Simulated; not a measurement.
**Nd4As: from a guess to a relaxed structure**

Where does this trial cell of Nd4As go when cell and atoms are let free?

Computed with an electronic-structure code (DFT PBE, scalar-relativistic, plane waves, PAW; 4f electrons in the core of a trivalent norm-conserving potential, unless a step's input says otherwise).

### 1 The system as given

It takes space group Pm-3m (No. 221, cubic). The conventional cell has a = 5.167 Å, b = 5.167 Å, c = 5.167 Å, α = 90.00°, β = 90.00°, γ = 90.00°. Nd (site symmetry 4/mmm) is surrounded by 10 Nd at 2.58 to 3.65 Å and 4 As at 3.65 Å. Around Nd (site symmetry m-3m) lie 6 Nd at 2.58 Å. As (site symmetry m-3m) has 12 Nd at 3.65 Å in its first shell of neighbours.

Structure file:

```
Nd As
1.0
     5.16668    0.00000    0.00000
     0.00000    5.16668    0.00000
     0.00000    0.00000    5.16668
Nd As
4 1
Direct
  0.50000 0.00000 0.00000
  0.00000 0.50000 0.00000
  0.00000 0.00000 0.50000
  0.00000 0.00000 0.00000
  0.50000 0.50000 0.50000
```

A structure generator made this guess: random cell by space group and Wyckoff sites (Pm-3m, No. 221). The dimensions are guesses.

### 2 Probe: one point on a coarse mesh

Contents of input.yaml:

```yaml
crystal:
  lattice:
    - [5.16667521, 0.0, 0.0]
    - [0.0, 5.16667521, 0.0]
    - [0.0, 0.0, 5.16667521]
  atoms:
    - { symbol: Nd, position: [0.5, 0.0, 0.0] }
    - { symbol: Nd, position: [0.0, 0.5, 0.0] }
    - { symbol: Nd, position: [0.0, 0.0, 0.5] }
    - { symbol: Nd, position: [0.0, 0.0, 0.0] }
    - { symbol: As, position: [0.5, 0.5, 0.5] }
basis:
  ecutwfc: 660
kpoints:
  mp_grid: { grid: [4, 4, 4] }
hamiltonian:
  xc: pbe
  pseudopotentials:
    kind: paw
    paw: { Nd: "pseudopotentials/pbe/nc/lanthanide_3plus/Nd.nc.paw" }
scf:
  occupations: { method: gaussian, width: 0.1 }
  lower_state_search: "off"
output:
  forces: true
  stress: true
  eigenvalues: true
```

Run with:

```bash
$ dft run input.yaml --threads 1 --pin off --max-ram 2560MiB --backend cpu --events-out ev --progress --plain --runs-dir out
```

The program printed, shortened:

```text
Warning: RAYON_NUM_THREADS=1 ignored (pool sized by the plan → 1); use --threads N
Nd: read from a norm-conserving record beside PAW files; such a site has no one-centre terms, and under a hybrid no exact exchange with its core (scaled_semilocal), whatever hamiltonian.pseudopotentials.frozen_core_exchange says
[...]
Pseudopotentials: kind: paw
Pseudopotential: Nd, nc, valence charge 11, recommended cutoff 653.07327 eV (normal), <dir>
Pseudopotential: As, paw, valence charge 15, recommended cutoff 420 eV (normal), As.paw
Functional definition: PBE
[...]
Crystal: 5 atoms, lattice volume = 137.922 Å³
Basis set: ecut = 660 eV, 5377 PW (Γ), exchange–correlation on 90×90×90 points (8 copies of the dense FFT grid, shifted against one another)
[...]
SCF converged after 10 iterations
Free energy (F): -9010.795992 eV
[...]
E sigma→0 (E₀):  -9010.781257 eV
Entropy (-TS):   -0.029471 eV (-5.894 meV/atom)
Fermi energy:    12.900704 eV
[...]
--- Forces (eV/Å), atoms counted from 1 ---
  atom   1  Nd    -0.00000000    -0.00000000     0.00000000
  atom   2  Nd     0.00000000    -0.00000000     0.00000000
  atom   3  Nd     0.00000000     0.00000000    -0.00000000
  atom   4  Nd    -0.00000000    -0.00000000    -0.00000000
  atom   5  As     0.00000000     0.00000000     0.00000000
[...]
--- Stress (GPa, compression-positive) ---
       15.509759       0.000000       0.000000
       -0.000000      15.509759      -0.000000
        0.000000       0.000000      15.509759
  P = ⅓ Tr σ = 15.5098 GPa (155.098 kbar)
--- Band table (eV; the first three rows and the last of 10) ---
[...]
```

Run time: 15 s. Hardware: 1 thread of Intel Xeon at 2.50GHz (Skylake/Cascade Lake), shared host; peak memory 0.45 GiB.

From the probe: pressure 15.5 GPa, largest force 0.00 eV/Å, gap on this mesh none (metal). A cheap, loose relaxation comes first.

(Continued in part 2 of 3.)
